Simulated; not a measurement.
**BBr2: one candidate structure**

Where does BBr2 go from the start given, TiSi2 type (Fddd, No. 70)?

Program: an electronic-structure code. Level of theory: DFT PBE, scalar-relativistic, plane waves, PAW. These are calculated values, not measurements.

### 1 The starting structure

It takes space group Fddd (No. 70, orthorhombic). The conventional cell has a = 5.383 Å, b = 9.288 Å, c = 9.612 Å, α = 90.00°, β = 90.00°, γ = 90.00°. Around B (site symmetry 222) lie 10 Br at 2.86 to 3.11 Å. Around Br (site symmetry 2) lie 5 B at 2.86 to 3.11 Å and 5 Br at 2.86 to 3.10 Å.

As a file:

```cif
data_structure
_symmetry_space_group_name_H-M 'P 1'
_symmetry_Int_Tables_number 1
_cell_length_a 6.6833
_cell_length_b 5.5084
_cell_length_c 5.3678
_cell_angle_alpha 75.818
_cell_angle_beta 53.042
_cell_angle_gamma 51.140
_cell_volume 120.15
loop_
_atom_site_label
_atom_site_type_symbol
_atom_site_fract_x
_atom_site_fract_y
_atom_site_fract_z
_atom_site_occupancy
B1 B 0.75000 0.75000 0.75000 1
B2 B 0.50000 0.50000 0.50000 1
Br1 Br 0.08300 0.41700 0.08300 1
Br2 Br 0.41700 0.08300 0.41700 1
Br3 Br 0.16700 0.83300 0.16700 1
Br4 Br 0.83300 0.16700 0.83300 1
```

### 2 A first look at the start

The input, input.yaml:

```yaml
crystal:
  lattice:
    - [0.0, 4.6442241094, 4.8060614479]
    - [2.691462078, 0.0, 4.8060614479]
    - [2.691462078, 4.6442241094, 0.0]
  atoms:
    - { symbol: B, position: [0.75, 0.75, 0.75] }
    - { symbol: B, position: [0.5, 0.5, 0.5] }
    - { symbol: Br, position: [0.083, 0.417, 0.083] }
    - { symbol: Br, position: [0.417, 0.083, 0.417] }
    - { symbol: Br, position: [0.167, 0.833, 0.167] }
    - { symbol: Br, position: [0.833, 0.167, 0.833] }
basis:
  ecutwfc: 420
kpoints:
  mp_grid: { grid: [4, 4, 4] }
hamiltonian:
  xc: pbe
scf:
  occupations: { method: gaussian, width: 0.1 }
  lower_state_search: "off"
output:
  forces: true
  stress: true
  eigenvalues: true
```

Launch:

```console
$ dft run input.yaml --threads 1 --pin off --max-ram 2560MiB --backend cpu --events-out ev --progress --plain --runs-dir out
```

Log, shortened:

```text
[...]
SCF converged after 6 iterations
Free energy (F): -11435.294491 eV
[...]
E sigma→0 (E₀):  -11435.287630 eV
Entropy (-TS):   -0.013723 eV (-2.287 meV/atom)
Fermi energy:    5.672768 eV
[...]
--- Forces (eV/Å), atoms counted from 1 ---
  atom   1  B      0.00000000     0.00000000     0.00000000
  atom   2  B     -0.00000000     0.00000000    -0.00000000
  atom   3  Br    -0.00000000    -0.45607698     0.00000000
  atom   4  Br     0.00000000     0.45607698    -0.00000000
  atom   5  Br     0.00000000     0.45607698    -0.00000000
  atom   6  Br    -0.00000000    -0.45607698     0.00000000
[...]
--- Stress (GPa, compression-positive) ---
        6.791229      -0.000000       0.000000
       -0.000000       7.302822      -0.000000
        0.000000      -0.000000       2.200495
  P = ⅓ Tr σ = 5.4315 GPa (54.315 kbar)
--- Band table (eV; the first three rows and the last of 18) ---
  k-point 0: bands = ["-10.6863", "-8.8695", "-8.6335", "-7.8013", "-0.3693", "0.6652", "0.8229", "1.1075", "1.1968", "1.5216", "1.8470", "2.2186", "2.8351", "3.2665", "4.4501", "5.0689", "5.5155", "7.0682", "7.9551", "8.3740", "8.6813", "9.3418", "9.5181"]
[...]
```

It took 1.6 s on 1 thread of Intel Xeon 6975P-C (Granite Rapids), shared host; peak memory 0.39 GiB.

From the probe: pressure 5.4 GPa, largest force 0.46 eV/Å, gap on this mesh none (metal). Stress or forces are large, so a loose relaxation on a coarse mesh comes first.

### 3 Coarse relaxation

Changes to input.yaml since step 2:

```diff
@@ -25 +25,6 @@
   eigenvalues: true
+relax:
+  adjacent_minimum: "off"
+  f_tol: 0.04
+  max_steps: 70
+  cell: { stress_tol: 0.4 }
```

Launch:

```console
$ dft run input.yaml --threads 1 --pin off --max-ram 2560MiB --backend cpu --events-out ev --progress --plain --runs-dir out
```

Log:

```text
Warning: RAYON_NUM_THREADS=1 ignored (pool sized by the plan → 1); use --threads N
Engine: dft, x86_64-unknown-linux-gnu
Pseudopotentials: kind: paw
Pseudopotential: B, paw, valence charge 3, recommended cutoff 420 eV (normal), B.paw
Pseudopotential: Br, paw, valence charge 7, recommended cutoff 420 eV (normal), Br.paw
Functional definition: PBE
  parameter kappa = 0.804
  parameter beta = 0.06672455060314922
  exchange = pbe_x(kappa = kappa, mu = beta*pi^2/3)
  correlation = pbe_c(beta = beta)
Crystal: 6 atoms, lattice volume = 120.149 Å³
Basis set: ecut = 420 eV, 2319 PW (Γ), exchange–correlation on 90×80×72 points (8 copies of the dense FFT grid, shifted against one another)
Bands: 23, of which v1, the nominal top of the filled ones, is band 17 counted from 1 (16 counted from 0)
Symmetry: 8 space group operations
Space group: Fddd (ITA 70), of the structure as read, at distance tolerance 4.9e-5 Å
k-points: 18 of 64
Non-local potential: B, projectors of the file, l = 0: 2, l = 1: 2, l = 2: 1
Non-local potential: Br, projectors of the file, l = 0: 2, l = 1: 2, l = 2: 2
PAW form: soft (Blöchl's): semilocal exchange-correlation on the pseudo side does not see the compensation charge
PAW one-centre angular grid: B, 110 points (default); XC on 64 Gauss nodes
PAW one-centre angular grid: Br, 110 points (default); XC on 64 Gauss nodes
Initial density: superposition of atomic densities (neutral atoms: chi_scale 0, normalization atom), corrected by the library's trained network
Initial wavefunctions: pseudopotential atomic-orbital guess
Functional: x = pbe(κ = 0.804, μ = 0.2195149727645171), c = pbe(β = 0.06672455060314922)
SCF iter   1: F=—  HF=-11435.293892 eV  |F-HF|=—  |Δ(HF+E_count)|=         —  Δρ=2.75e-3  dr2=5.43e-3  ethr=1.77e-3  ⟨swp⟩=8.8  Hψ=2299  notcnv=0
preconditioner: auto → Kerker (q_TF=auto, 2.211 Å⁻¹)  [metal: Δε(μ)=0.044 eV  Ē_g=7.912 eV  σ=0.100 eV  W_gap=0.24  n_scr=16 (ndim 8)  ℏωp=19.8 eV  f_vac=0.000  D(μ)=2.76/eV (n_scr^D=16)]
SCF iter   2: F=—  HF=-11435.294052 eV  |F-HF|=—  |Δ(HF+E_count)|=   1.60e-4  Δρ=1.48e-3  dr2=1.70e-3  ethr=1.60e-5  ⟨swp⟩=2.9  Hψ=1018  notcnv=0
SCF iter   3: F=—  HF=-11435.294478 eV  |F-HF|=—  |Δ(HF+E_count)|=   4.25e-4  Δρ=2.04e-4  dr2=5.43e-5  ethr=4.99e-6  ⟨swp⟩=2.2  Hψ=706  notcnv=0
SCF iter   4: F=—  HF=-11435.294490 eV  |F-HF|=—  |Δ(HF+E_count)|=   1.19e-5  Δρ=5.96e-5  dr2=2.99e-6  ethr=1.60e-7  ⟨swp⟩=2.4  Hψ=708  notcnv=0
SCF iter   5: F=—  HF=-11435.294491 eV  |F-HF|=—  |Δ(HF+E_count)|=   1.41e-6  Δρ=1.34e-5  dr2=1.85e-7  ethr=8.80e-9  ⟨swp⟩=2.2  Hψ=710  notcnv=0
SCF iter   6: F=-11435.294491 eV  HF=-11435.294491 eV  |F-HF|=3.24e-10  |Δ(HF+E_count)|=   5.62e-8  Δρ=1.84e-6  dr2=4.93e-9  ethr=2.94e-10  ⟨swp⟩=9.2  Hψ=2232  notcnv=0
SCF 1 converged in 6 iterations: F = -11435.294491 eV  dr2 = 4.93e-9
relax step   1: F+E_penalty+E_count = -11435.29449112 eV  Δ(F+E_penalty+E_count) = +0.000e0 eV  max|allowed force component| = 4.561e-1 eV/Å  Δτ_max = 0.0000 Å  P = +5.432 GPa  Ω = 120.149 Å³  (6 SCF iters, dr2 threshold 1.00e-7 eV, accepted)
Crystal: 6 atoms, lattice volume = 132.768 Å³
Basis set: ecut = 420 eV, 2613 PW (Γ), exchange–correlation on 90×80×72 points (8 copies of the dense FFT grid, shifted against one another)
Initial density: handed on by an earlier stage of this run
Initial wavefunctions: those handed on with the density
iter 1 solved again at ethr=2.42e-4 eV; its pass at ethr=3.10e-3 eV (dr2=8.24e-2 eV) is discarded
SCF iter   1: F=—  HF=-11435.747635 eV  |F-HF|=—  |Δ(HF+E_count)|=         —  Δρ=5.05e-3  dr2=8.32e-2  ethr=2.42e-4  ⟨swp⟩=1.1  Hψ=2844  notcnv=0
preconditioner: auto → Kerker (q_TF=auto, 2.174 Å⁻¹)  [metal: Δε(μ)=0.088 eV  Ē_g=7.655 eV  σ=0.100 eV  W_gap=0.44  n_scr=16 (ndim 8)  ℏωp=18.8 eV  f_vac=0.000  D(μ)=2.60/eV (n_scr^D=16)]
SCF iter   2: F=—  HF=-11435.733808 eV  |F-HF|=—  |Δ(HF+E_count)|=   1.38e-2  Δρ=2.94e-3  dr2=3.09e-2  ethr=2.42e-4  ⟨swp⟩=1.0  Hψ=414  notcnv=0
SCF iter   3: F=—  HF=-11435.725970 eV  |F-HF|=—  |Δ(HF+E_count)|=   7.84e-3  Δρ=4.74e-4  dr2=5.31e-4  ethr=9.09e-5  ⟨swp⟩=2.6  Hψ=631  notcnv=0
SCF iter   4: F=—  HF=-11435.725983 eV  |F-HF|=—  |Δ(HF+E_count)|=   1.31e-5  Δρ=1.15e-4  dr2=2.20e-5  ethr=1.56e-6  ⟨swp⟩=2.3  Hψ=730  notcnv=0
SCF iter   5: F=—  HF=-11435.725994 eV  |F-HF|=—  |Δ(HF+E_count)|=   1.13e-5  Δρ=2.59e-5  dr2=1.35e-6  ethr=6.47e-8  ⟨swp⟩=2.7  Hψ=744  notcnv=0
SCF iter   6: F=-11435.725995 eV  HF=-11435.725995 eV  |F-HF|=3.28e-8  |Δ(HF+E_count)|=   9.04e-7  Δρ=5.48e-6  dr2=5.10e-8  ethr=1.76e-9  ⟨swp⟩=7.1  Hψ=2178  notcnv=0
SCF 2 converged in 6 iterations: F = -11435.725995 eV  dr2 = 5.10e-8
relax step   2: F+E_penalty+E_count = -11435.72599538 eV  Δ(F+E_penalty+E_count) = -4.315e-1 eV  max|allowed force component| = 2.097e-1 eV/Å  Δτ_max = 0.0851 Å  P = +0.867 GPa  Ω = 132.768 Å³  energy of the carried Pulay correction = -1.921e-3 eV  (6 SCF iters, dr2 threshold 6.00e-7 eV, accepted)
Crystal: 6 atoms, lattice volume = 136.159 Å³
Basis set: ecut = 420 eV, 2663 PW (Γ), exchange–correlation on 90×80×72 points (8 copies of the dense FFT grid, shifted against one another)
iter 1 solved again at ethr=4.40e-5 eV; its pass at ethr=3.10e-3 eV (dr2=1.50e-2 eV) is discarded
SCF iter   1: F=—  HF=-11436.008013 eV  |F-HF|=—  |Δ(HF+E_count)|=         —  Δρ=4.09e-3  dr2=1.50e-2  ethr=4.40e-5  ⟨swp⟩=2.2  Hψ=3023  notcnv=0
preconditioner: auto → Kerker (q_TF=auto, 2.165 Å⁻¹)  [metal: Δε(μ)=0.056 eV  Ē_g=7.555 eV  σ=0.100 eV  W_gap=0.30  n_scr=18 (ndim 8)  ℏωp=18.6 eV  f_vac=0.000  D(μ)=2.76/eV (n_scr^D=16)]
SCF iter   2: F=—  HF=-11436.005531 eV  |F-HF|=—  |Δ(HF+E_count)|=   2.48e-3  Δρ=2.27e-3  dr2=4.95e-3  ethr=4.40e-5  ⟨swp⟩=1.0  Hψ=414  notcnv=0
SCF iter   3: F=—  HF=-11436.004924 eV  |F-HF|=—  |Δ(HF+E_count)|=   6.06e-4  Δρ=3.14e-4  dr2=1.58e-4  ethr=1.46e-5  ⟨swp⟩=2.6  Hψ=737  notcnv=0
SCF iter   4: F=—  HF=-11436.004961 eV  |F-HF|=—  |Δ(HF+E_count)|=   3.64e-5  Δρ=1.44e-4  dr2=2.23e-5  ethr=4.65e-7  ⟨swp⟩=2.0  Hψ=700  notcnv=0
SCF iter   5: F=—  HF=-11436.004957 eV  |F-HF|=—  |Δ(HF+E_count)|=   4.10e-6  Δρ=2.43e-5  dr2=9.26e-7  ethr=6.55e-8  ⟨swp⟩=2.1  Hψ=726  notcnv=0
SCF iter   6: F=-11436.004957 eV  HF=-11436.004957 eV  |F-HF|=2.77e-8  |Δ(HF+E_count)|=   5.52e-7  Δρ=4.50e-6  dr2=3.94e-8  ethr=1.76e-9  ⟨swp⟩=6.9  Hψ=2045  notcnv=0
SCF 3 converged in 6 iterations: F = -11436.004957 eV  dr2 = 3.94e-8
relax step   3: F+E_penalty+E_count = -11436.00495724 eV  Δ(F+E_penalty+E_count) = -2.790e-1 eV  max|allowed force component| = 3.657e-1 eV/Å  Δτ_max = 0.0832 Å  P = -0.236 GPa  Ω = 136.159 Å³  energy of the carried Pulay correction = -2.405e-3 eV  (6 SCF iters, dr2 threshold 6.00e-7 eV, accepted)
[... from here on, the SCF cycles and remarks between the steps are left out ...]
relax step   4: F+E_penalty+E_count = -11436.43765616 eV  Δ(F+E_penalty+E_count) = -4.327e-1 eV  max|allowed force component| = 7.096e-1 eV/Å  Δτ_max = 0.1050 Å  P = -1.654 GPa  Ω = 137.674 Å³  energy of the carried Pulay correction = -2.617e-3 eV  (6 SCF iters, dr2 threshold 6.00e-7 eV, accepted)
relax step   5: F+E_penalty+E_count = -11437.64800508 eV  Δ(F+E_penalty+E_count) = -1.210e0 eV  max|allowed force component| = 1.208e0 eV/Å  Δτ_max = 0.1934 Å  P = -3.596 GPa  Ω = 134.176 Å³  energy of the carried Pulay correction = -2.123e-3 eV  (6 SCF iters, dr2 threshold 6.00e-7 eV, accepted)
relax step   6: F+E_penalty+E_count = -11439.10523060 eV  Δ(F+E_penalty+E_count) = -1.457e0 eV  max|allowed force component| = 9.702e-1 eV/Å  Δτ_max = 0.1972 Å  P = -2.725 GPa  Ω = 125.951 Å³  energy of the carried Pulay correction = -9.075e-4 eV  (6 SCF iters, dr2 threshold 6.00e-7 eV, accepted)
relax step   7: F+E_penalty+E_count = -11439.85611335 eV  Δ(F+E_penalty+E_count) = -7.509e-1 eV  max|allowed force component| = 1.295e-1 eV/Å  Δτ_max = 0.1322 Å  P = +0.311 GPa  Ω = 119.267 Å³  energy of the carried Pulay correction = +1.418e-4 eV  (6 SCF iters, dr2 threshold 6.00e-7 eV, accepted)
relax step   8: F+E_penalty+E_count = -11440.14211556 eV  Δ(F+E_penalty+E_count) = -2.860e-1 eV  max|allowed force component| = 1.174e-1 eV/Å  Δτ_max = 0.0348 Å  P = +0.380 GPa  Ω = 118.085 Å³  energy of the carried Pulay correction = +3.336e-4 eV  (6 SCF iters, dr2 threshold 6.00e-7 eV, accepted)
relax step   9: F+E_penalty+E_count = -11440.36366609 eV  Δ(F+E_penalty+E_count) = -2.216e-1 eV  max|allowed force component| = 1.235e-1 eV/Å  Δτ_max = 0.0173 Å  P = +0.523 GPa  Ω = 117.083 Å³  energy of the carried Pulay correction = +4.974e-4 eV  (6 SCF iters, dr2 threshold 6.00e-7 eV, accepted)
relax step  10: F+E_penalty+E_count = -11440.46077709 eV  Δ(F+E_penalty+E_count) = -9.711e-2 eV  max|allowed force component| = 1.150e-2 eV/Å  Δτ_max = 0.0054 Å  P = +0.523 GPa  Ω = 117.266 Å³  energy of the carried Pulay correction = +4.674e-4 eV  (6 SCF iters, dr2 threshold 6.00e-7 eV, accepted)
relax step  11: F+E_penalty+E_count = -11440.46504677 eV  Δ(F+E_penalty+E_count) = -4.270e-3 eV  max|allowed force component| = 5.391e-3 eV/Å  Δτ_max = 0.0078 Å  P = +0.256 GPa  Ω = 118.130 Å³  energy of the carried Pulay correction = +3.261e-4 eV  (5 SCF iters, dr2 threshold 6.00e-7 eV, accepted)
relax step  12: F+E_penalty+E_count = -11440.52666184 eV  Δ(F+E_penalty+E_count) = -6.162e-2 eV  max|allowed force component| = 5.441e-3 eV/Å  Δτ_max = 0.0000 Å  P = +0.856 GPa  Ω = 118.130 Å³  stress off target by 1.65e0 GPa  SCF on the basis re-selected at this cell (its energy is not comparable with the rows above)  (5 SCF iters)
relax step  13: F+E_penalty+E_count = -11440.53451584 eV  Δ(F+E_penalty+E_count) = -7.854e-3 eV  max|allowed force component| = 2.684e-2 eV/Å  Δτ_max = 0.0045 Å  P = -0.228 GPa  Ω = 120.625 Å³  energy of the carried Pulay correction = -5.588e-4 eV  (5 SCF iters, dr2 threshold 6.00e-7 eV, accepted)
relax step  14: F+E_penalty+E_count = -11440.53546201 eV  Δ(F+E_penalty+E_count) = -9.462e-4 eV  max|allowed force component| = 9.063e-4 eV/Å  Δτ_max = 0.0054 Å  P = +0.001 GPa  Ω = 120.331 Å³  energy of the carried Pulay correction = -4.980e-4 eV  (4 SCF iters, dr2 threshold 4.49e-7 eV, accepted)
iter 1 solved again at ethr=2.67e-6 eV; its pass at ethr=3.10e-3 eV (dr2=9.08e-4 eV) is discarded
SCF iter   1: F=—  HF=-11440.535942 eV  |F-HF|=—  |Δ(HF+E_count)|=         —  Δρ=1.82e-5  dr2=1.14e-7  ethr=2.67e-6  ⟨swp⟩=3.2  Hψ=3370  notcnv=0
eigensolver tolerance schedule: the retry pair's looser diagonalisation over-reported the residual by 7980.39 of it (diagonalisation noise at an unbounded share of the residual, at the tolerance the schedule requests for it); recorded, not acted on — ethr = c·dr2/N_el stays at c = 1.0e-1
preconditioner: auto → Kerker (q_TF=auto, 2.210 Å⁻¹)  [metal: Δε(μ)=0.233 eV  Ē_g=9.765 eV  σ=0.100 eV  W_gap=0.50  n_scr=22 (ndim 8)  ℏωp=19.7 eV  f_vac=0.000  D(μ)=1.42/eV (n_scr^D=10)]
SCF iter   2: F=—  HF=-11440.535957 eV  |F-HF|=—  |Δ(HF+E_count)|=   1.50e-5  Δρ=1.03e-5  dr2=3.59e-8  ethr=3.35e-10  ⟨swp⟩=3.7  Hψ=1049  notcnv=0
SCF iter   3: F=—  HF=-11440.535957 eV  |F-HF|=—  |Δ(HF+E_count)|=   1.60e-7  Δρ=2.21e-6  dr2=4.29e-9  ethr=1.06e-10  ⟨swp⟩=2.3  Hψ=724  notcnv=0
SCF iter   4: F=-11440.535957 eV  HF=-11440.535957 eV  |F-HF|=8.08e-10  |Δ(HF+E_count)|=   8.13e-9  Δρ=7.25e-7  dr2=3.56e-10  ethr=1.13e-11  ⟨swp⟩=6.8  Hψ=2051  notcnv=0
SCF 15 converged in 4 iterations: F = -11440.535957 eV  dr2 = 3.56e-10
relax step  15: F+E_penalty+E_count = -11440.53595731 eV  Δ(F+E_penalty+E_count) = -4.953e-4 eV  max|allowed force component| = 8.919e-4 eV/Å  Δτ_max = 0.0000 Å  P = +0.003 GPa  Ω = 120.331 Å³  stress off target by 2.84e-2 GPa  SCF on the basis re-selected at this cell (its energy is not comparable with the rows above)  (4 SCF iters)
basis re-selected at this cell: Δ(F+E_penalty+E_count) = -4.953e-4 eV, ΔP = +0.002 GPa vs the last step (what re-selecting the basis moved, of the pressure what is left beyond the Pulay correction that the steps carried, after the strain that the cell walked since its last selection, with what the two solves' SCF thresholds leave and, on support functions, any second-order correction that the steps lacked; it is no measure of the basis error at this ecutwfc). This SCF's stress stands 2.84e-2 GPa from its target on what of the cell is left free (relax.cell.stress_tol is 4.00e-1 GPa) and its largest allowed force component is 8.92e-4 eV/Å (relax.f_tol is 4.00e-2 eV/Å): within both
SCF converged after 4 iterations
Free energy (F): -11440.535957 eV
Harris-Foulkes:  -11440.535957 eV  (|F-HF|=8.08e-10)
Internal energy: -11440.528844 eV  (E = F + TS)
E sigma→0 (E₀):  -11440.532401 eV
Entropy (-TS):   -0.007114 eV (-1.186 meV/atom)
Fermi energy:    5.849214 eV
--- Per-component energies (eV) ---
  E_band       = -22.457304
  E_kinetic    = 605.580814
  E_local      = -748.004271  (includes V_loc(G=0)·N_el)
  E_nonlocal   = 309.909043
  E_hartree    = 170.747966
  E_xc         = -1113.048572
  E_vxc        = -479.289914  (∫ρ·V_xc dr)
  E_paw        = -9144.124098  (= ΣΔE_a)
  E_vpaw       = -52.148933  (= ΣTr[D̂ρ^β])
  E_aug_tail   = -0.000002  (compensation charges beyond the density's cutoff)
  E_ewald      = -1521.589724
  E_smearing   = -0.007114  (= −TS)
  E_closure    = 0.000000  (closes the sum)
  Σ components = -11440.535957   (vs F -11440.535957, Δ=0.00e0)
--- Forces (eV/Å), atoms counted from 1 ---
  atom   1  B      0.00000000    -0.00000000    -0.00000000
  atom   2  B      0.00000000     0.00000000     0.00000000
  atom   3  Br     0.00000000    -0.00089191    -0.00000000
  atom   4  Br    -0.00000000     0.00089191     0.00000000
  atom   5  Br    -0.00000000     0.00089191     0.00000000
  atom   6  Br     0.00000000    -0.00089191    -0.00000000
  max |Σ_I F_I| component: 8.67e-18 eV/Å
--- Stress (GPa, compression-positive) ---
       -0.009465      -0.000000      -0.000000
       -0.000000       0.028408      -0.000000
       -0.000000      -0.000000      -0.009591
  P = ⅓ Tr σ = 0.0031 GPa (0.031 kbar)
--- Band table (eV; the first three rows and the last of 18) ---
  k-point 0: bands = ["-10.8867", "-9.2932", "-8.9911", "-8.8803", "-0.4212", "-0.2331", "-0.2093", "-0.2093", "0.2651", "0.2652", "1.0478", "3.5836", "3.5836", "4.3023", "4.4978", "4.4978", "5.0532", "5.2754", "8.1905", "10.2997", "11.7508", "12.0436", "12.2101"]
  k-point 1: bands = ["-10.6236", "-9.3468", "-9.1634", "-9.0296", "-1.5244", "-0.7053", "-0.2351", "0.0511", "0.6269", "1.9491", "2.6445", "2.9714", "3.2023", "3.2932", "4.0569", "4.2432", "5.4043", "5.8491", "8.2585", "9.9611", "10.1524", "11.0558", "12.0698"]
  k-point 2: bands = ["-10.0858", "-9.7481", "-9.3564", "-9.0986", "-1.8229", "-1.0281", "-0.1899", "0.7170", "0.9671", "1.6639", "2.9771", "3.2253", "3.2311", "3.4642", "3.7436", "3.8696", "6.6695", "6.8716", "7.7223", "7.7592", "8.7205", "10.0098", "11.9680"]
  k-point 17: bands = ["-9.5564", "-9.5564", "-9.5057", "-9.5057", "-2.9449", "-2.9449", "1.1977", "1.1977", "1.5883", "1.5883", "3.7906", "3.7906", "3.8861", "3.8861", "4.9155", "4.9155", "7.0005", "7.0005", "7.3489", "7.3489", "8.7042", "8.7042", "8.7490"]
--- Relaxed structure (13 steps of the walk, 13 accepted, 2 SCFs on fresh bases) ---
  F+E_penalty+E_count = -11440.53595731 eV   max|allowed force component| = 8.919e-4 eV/Å   (the final SCF, on the basis selected at the relaxed cell)
  cell:  # Å, volume = 120.3306 Å³
    - [-1.4572974437450777e-32, 5.256494842082782, 3.383181168961234]
    - [3.383177352768324, 7.783745221908379e-33, 3.383181168961234]
    - [3.383177352768324, 5.256494842082782, -7.270316226773074e-33]
  atoms:
    - { symbol: B, position: [0.7500000000000001, 0.7500000000000001, 0.7499999999999999] }
    - { symbol: B, position: [0.5, 0.5, 0.5] }
    - { symbol: Br, position: [-0.010827144645409403, 0.5108271446454093, -0.010827144645409376] }
    - { symbol: Br, position: [0.5108271446454095, -0.010827144645409459, 0.5108271446454095] }
    - { symbol: Br, position: [0.26082714464540946, 0.7391728553545905, 0.26082714464540946] }
    - { symbol: Br, position: [0.7391728553545905, 0.26082714464540946, 0.7391728553545907] }
```

Wall time 26 s (1 thread of Intel Xeon 6975P-C (Granite Rapids), shared host); peak memory 0.41 GiB.

Step by step:

| step | energy from step 1 (eV/cell) | largest force component (eV/Å) | pressure (GPa) | volume (Å³) |
| --- | --- | --- | --- | --- |
| 1 | 0.0000 | 0.4561 | 5.43 | 120.15 |
| 2 | -0.4315 | 0.2097 | 0.87 | 132.77 |
| 3 | -0.7105 | 0.3657 | -0.24 | 136.16 |
| 4 | -1.1432 | 0.7096 | -1.65 | 137.67 |
| 5 | -2.3535 | 1.2080 | -3.60 | 134.18 |
| 6 | -3.8107 | 0.9702 | -2.73 | 125.95 |
| 7 | -4.5616 | 0.1295 | 0.31 | 119.27 |
| 8 | -4.8476 | 0.1174 | 0.38 | 118.08 |
| 9 | -5.0692 | 0.1235 | 0.52 | 117.08 |
| 10 | -5.1663 | 0.0115 | 0.52 | 117.27 |
| 11 | -5.1706 | 0.0054 | 0.26 | 118.13 |
| 12 | -5.2322 | 0.0054 | 0.86 | 118.13 |
| 13 | -5.2400 | 0.0268 | -0.23 | 120.63 |
| 14 | -5.2410 | 0.0009 | 0.00 | 120.33 |
| 15 | -5.2415 | 0.0009 | 0.00 | 120.33 |

Step 1 is the start. Steps 12, 15 each repeat the geometry before them on a plane-wave basis chosen anew, so the energy can jump there without any move.

Lengths and angles in the start's conventional setting:

|  | before | after | change |
| --- | --- | --- | --- |
| a (Å) | 5.383 | 6.766 | +25.7 % |
| b (Å) | 9.288 | 10.513 | +13.2 % |
| c (Å) | 9.612 | 6.766 | -29.6 % |
| volume (Å³/atom) | 20.02 | 20.06 | +0.2 % |
| shortest distance (Å) | 2.860 | 2.395 | -16.3 % |
| space group (0.01 Å) | Fddd | I4_1/amd | changed |

(Part 1 of 2 ends here.)
